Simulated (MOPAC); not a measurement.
**MNDO run of InH2S2Br (SMILES [SH][In]([SH])[Br])**

What is the adiabatic ionisation energy of InH2S2Br at MNDO? 

The results are computed with MOPAC 23.2.5.

4 further runs of the same task are left out: 4 set aside as unsound or not needed.

**1. The structure to begin with**

The species is InH2S2Br (6 atoms), meant as a singlet with charge 0. As SMILES, `[SH][In]([SH])[Br]`. All atoms were displaced at random from a relaxed shape. The run starts from this shape.

Bond lengths: S1–In2 2.371 Å, In2–S3 2.359 Å, In2–Br4 2.483 Å, S1–H5 1.340 Å, S3–H6 1.347 Å. Angles: S1–In2–S3 123.8°, S1–In2–Br4 117.5°, S3–In2–Br4 118.6°, In2–S1–H5 93.9°, In2–S3–H6 91.8°.

**2. A structure relaxation at MNDO**

The input, input.mop:

```
MNDO CYCLES=300 CHARGE=0 MULLIK DISP GRADIENTS GNORM=0.02 AUX(PRECISION=9) THREADS=1
BrH2InS2 charge 0

S     -1.367202 1     1.742523 1    -0.952600 1
In    -0.241794 1    -0.214068 1    -0.228308 1
S      1.506399 1    -0.213742 1     1.356276 1
Br    -0.920962 1    -2.372344 1    -1.250996 1
H     -0.664910 1     2.554627 1    -0.151022 1
H      1.647516 1    -1.550462 1     1.264315 1
```

Launch:

```bash
$ mopac input.mop
```

input.out:

```text
MOPAC v23.2.5
MNDO CALCULATION RESULTS
[...]
 *  GNORM      - EXIT WHEN GRADIENT NORM DROPS BELOW 0.020
[...]
           Empirical Formula: H2 S2 In Br  =     6 atoms
      MOLECULAR POINT GROUP   :   Cs
[...]
 CYCLE:     1 TIME:   0.000 TIME LEFT:  2.00D  GRAD.:    65.737 HEAT: -11.56716
[...]
 CYCLE:    39 TIME:   0.000 TIME LEFT:  2.00D  GRAD.:     0.020 HEAT: -14.47240
[...]
     SCF FIELD WAS ACHIEVED
[...]
                              SUM =        -14.47240 KCAL/MOL = FINAL HEAT OF FORMATION
          TOTAL ENERGY            =       -889.66040 EV
          ELECTRONIC ENERGY       =      -1821.93227 EV
          CORE-CORE REPULSION     =        932.27188 EV
          COSMO AREA              =        153.11 SQUARE ANGSTROMS
          COSMO VOLUME            =        146.01 CUBIC ANGSTROMS
          GRADIENT NORM           =          0.01961          =       0.00800 PER ATOM
          IONIZATION POTENTIAL    =         10.249670 EV
          HOMO LUMO ENERGIES (EV) =        -10.250 -2.220
          NO. OF FILLED LEVELS    =         12
          MOLECULAR WEIGHT        =        260.8598         POINT GROUP:  Cs
[...]
                             CARTESIAN COORDINATES
   1    S       -1.373256813     1.743851787    -0.947271357
   2   In       -0.241625976    -0.201763219    -0.241845354
   3    S        1.498685305    -0.268610594     1.350979441
   4   Br       -0.915222319    -2.363850277    -1.238952964
   5    H       -0.760729876     2.636892570    -0.229830042
   6    H        1.768090811    -1.537726731     1.380201953
           Empirical Formula: H2 S2 In Br  =     6 atoms
      MOLECULAR POINT GROUP   :   Cs
[...]
              NET ATOMIC CHARGES AND DIPOLE CONTRIBUTIONS
  ATOM NO.   TYPE          CHARGE      No. of ELECS.   s-Pop       p-Pop
    1          S          -0.012647        6.0126     1.84292     4.16973
    2         In           0.333752        2.6662     1.30108     1.36517
    3          S          -0.058383        6.0584     1.83851     4.21988
    4         Br          -0.250351        7.2504     1.98831     5.26204
    5          H          -0.013418        1.0134     1.01342
    6          H           0.001049        0.9990     0.99895
 DIPOLE           X         Y         Z       TOTAL
 POINT-CHG.     0.434     2.311     0.803     2.484
 HYBRID         0.577    -1.505     0.270     1.634
 SUM            1.012     0.806     1.073     1.681
[...]
 * JOB ENDED NORMALLY *
[...]
```

Run time: 0.06 s. Hardware: 1 thread of Intel Xeon 6975P-C (Granite Rapids), shared host.

Steps, from the record of the run:

| step | energy from the first frame kept (eV) | largest force (eV/Å) |
| --- | --- | --- |
| 0 | 0.0000 | 1.6667 |
| 2 | -0.0932 | 0.3553 |
| 4 | -0.1135 | 0.3824 |
| 6 | -0.1221 | 0.0603 |
| 8 | -0.1230 | 0.0432 |
| 10 | -0.1238 | 0.0388 |
| 12 | -0.1244 | 0.0529 |
| 14 | -0.1252 | 0.0259 |
| 16 | -0.1254 | 0.0207 |
| 18 | -0.1255 | 0.0419 |
| 20 | -0.1256 | 0.0138 |
| 22 | -0.1258 | 0.0250 |
| 24 | -0.1259 | 0.0145 |
| 26 | -0.1260 | 0.0039 |
| 28 | -0.1260 | 0.0042 |
| 30 | -0.1260 | 0.0085 |
| 32 | -0.1259 | 0.0498 |
| 34 | -0.1260 | 0.0014 |
| 36 | -0.1260 | 0.0028 |
| 38 | -0.1260 | 0.0005 |

After the run. Bond lengths: S1–In2 2.359 Å, In2–S3 2.360 Å, In2–Br4 2.474 Å, S1–H5 1.299 Å, S3–H6 1.298 Å. Angles: S1–In2–S3 125.4°, S1–In2–Br4 118.0°, S3–In2–Br4 116.6°, In2–S1–H5 100.1°, In2–S3–H6 101.3°.

**3. The doublet cation: a geometry optimisation at MNDO**

The input, run.mop:

```
GNORM=0.05 CYCLES=300 DISP CHARGE=1 MNDO AUX(PRECISION=6) THREADS=1


S     -1.373257 1     1.743852 1    -0.947271 1
In    -0.241626 1    -0.201763 1    -0.241845 1
S      1.498685 1    -0.268611 1     1.350979 1
Br    -0.915222 1    -2.363850 1    -1.238953 1
H     -0.760730 1     2.636893 1    -0.229830 1
H      1.768091 1    -1.537727 1     1.380202 1
```

Launch:

```bash
$ mopac run.mop
```

run.out:

```text
MOPAC v23.2.5
MNDO CALCULATION RESULTS
[...]
 *  GNORM      - EXIT WHEN GRADIENT NORM DROPS BELOW 0.050
[...]
           Empirical Formula: H2 S2 In Br  =     6 atoms
      MOLECULAR POINT GROUP   :   Cs
[...]
 CYCLE:     1 TIME:   0.000 TIME LEFT:  2.00D  GRAD.:    69.499 HEAT:  208.4305
[...]
 CYCLE:   101 TIME:   0.000 TIME LEFT:  2.00D  GRAD.:     0.028 HEAT:  199.7944
[...]
     SCF FIELD WAS ACHIEVED
[...]
                              SUM =        199.79437 KCAL/MOL = FINAL HEAT OF FORMATION
          TOTAL ENERGY            =       -880.36891 EV
          ELECTRONIC ENERGY       =      -1804.21306 EV
          CORE-CORE REPULSION     =        923.84415 EV
          COSMO AREA              =        153.98 SQUARE ANGSTROMS
          COSMO VOLUME            =        146.67 CUBIC ANGSTROMS
          GRADIENT NORM           =          0.02830          =       0.01155 PER ATOM
          IONIZATION POTENTIAL    =         14.736554 EV
          ALPHA SOMO LUMO (EV)    =        -14.739 -7.378
          BETA  SOMO LUMO (EV)    =        -14.737 -8.032
          NO. OF ALPHA ELECTRONS  =         12
          NO. OF BETA  ELECTRONS  =         11
          MOLECULAR WEIGHT        =        260.8598         POINT GROUP:  C1
[...]
                             CARTESIAN COORDINATES
   1    S       -1.375458449     1.623662511    -0.715156527
   2   In       -0.094495680    -0.454626722    -0.110580859
   3    S        1.536997235     0.058696168     1.530658473
   4   Br       -1.135388698    -2.163614493    -1.513666687
   5    H       -0.852706254     1.969412912    -1.858932960
   6    H        2.046355289    -1.122333143     1.731790227
           Empirical Formula: H2 S2 In Br  =     6 atoms
      MOLECULAR POINT GROUP   :   C1
[...]
              NET ATOMIC CHARGES AND DIPOLE CONTRIBUTIONS
  ATOM NO.   TYPE          CHARGE      No. of ELECS.   s-Pop       p-Pop
    1          S           0.447382        5.5526     1.87541     3.67721
    2         In           0.397291        2.6027     1.35756     1.24515
    3          S           0.163181        5.8368     1.86317     3.97365
    4         Br          -0.067767        7.0678     1.98992     5.07785
    5          H           0.033803        0.9662     0.96620
    6          H           0.026111        0.9739     0.97389
 DIPOLE           X         Y         Z       TOTAL
 POINT-CHG.     0.309     6.686     1.842     6.942
 HYBRID         0.141    -1.406    -1.769     2.264
 SUM            0.450     5.280     0.073     5.300
[...]
                    (S**2)  =    0.759042
[...]
 * JOB ENDED NORMALLY *
[...]
```

It took 0.14 s on 1 thread of Intel Xeon 6975P-C (Granite Rapids), shared host.

The path in brief:

| step | energy from the first frame kept (eV) | largest force (eV/Å) |
| --- | --- | --- |
| 0 | 0.0000 | 2.4516 |
| 5 | -0.1948 | 0.3519 |
| 10 | -0.2973 | 0.4303 |
| 15 | -0.3228 | 0.0831 |
| 20 | -0.3251 | 0.0624 |
| 25 | -0.3281 | 0.0577 |
| 30 | -0.3291 | 0.0218 |
| 35 | -0.3301 | 0.0238 |
| 40 | -0.3305 | 0.0147 |
| 45 | -0.3315 | 0.1821 |
| 50 | -0.3362 | 0.2954 |
| 55 | -0.3445 | 0.0721 |
| 60 | -0.3503 | 0.1383 |
| 65 | -0.3543 | 0.3688 |
| 70 | -0.3631 | 0.0770 |
| 75 | -0.3684 | 0.1907 |
| 80 | -0.3705 | 0.1304 |
| 85 | -0.3737 | 0.0309 |
| 90 | -0.3743 | 0.0331 |
| 95 | -0.3745 | 0.0026 |
| 100 | -0.3745 | 0.0009 |

After the run. Bond lengths: S1–In2 2.515 Å, In2–S3 2.370 Å, In2–Br4 2.444 Å, S1–H5 1.304 Å, S3–H6 1.302 Å. Angles: S1–In2–S3 109.8°, S1–In2–Br4 102.9°, S3–In2–Br4 147.4°, In2–S1–H5 103.0°, In2–S3–H6 100.4°.

**4. Results**

Level: MNDO.

| quantity | value |
| --- | --- |
| run 1, MNDO: total energy at the end | -32.69442 Eh |
| run 1, MNDO: dipole moment | 1.68 D |
| run 1, MNDO: HOMO energy | -10.25 eV |
| run 1, MNDO: LUMO energy | -2.22 eV |
| run 1, MNDO: HOMO–LUMO gap | 8.03 eV |
| run 1, MNDO: heat of formation | -14.5 kcal/mol |
| doublet cation: total energy at the end | -32.35296 Eh |
| doublet cation: HOMO energy (over α and β) | -14.74 eV |
| doublet cation: LUMO energy (over α and β) | -8.03 eV |
| doublet cation: heat of formation | 199.8 kcal/mol |
| doublet cation: ⟨S²⟩ | 0.759 |
| adiabatic ionisation energy (to the doublet cation, no zero-point term) | 9.291 eV |

What this shows: The adiabatic ionisation energy (to the doublet cation, no zero-point term) is 9.29 eV (896 kJ/mol). The optimisation (run 1, MNDO) took 38 steps and changed the energy by -0.126 eV. The optimisation (doublet cation) took 100 steps and changed the energy by -0.374 eV.
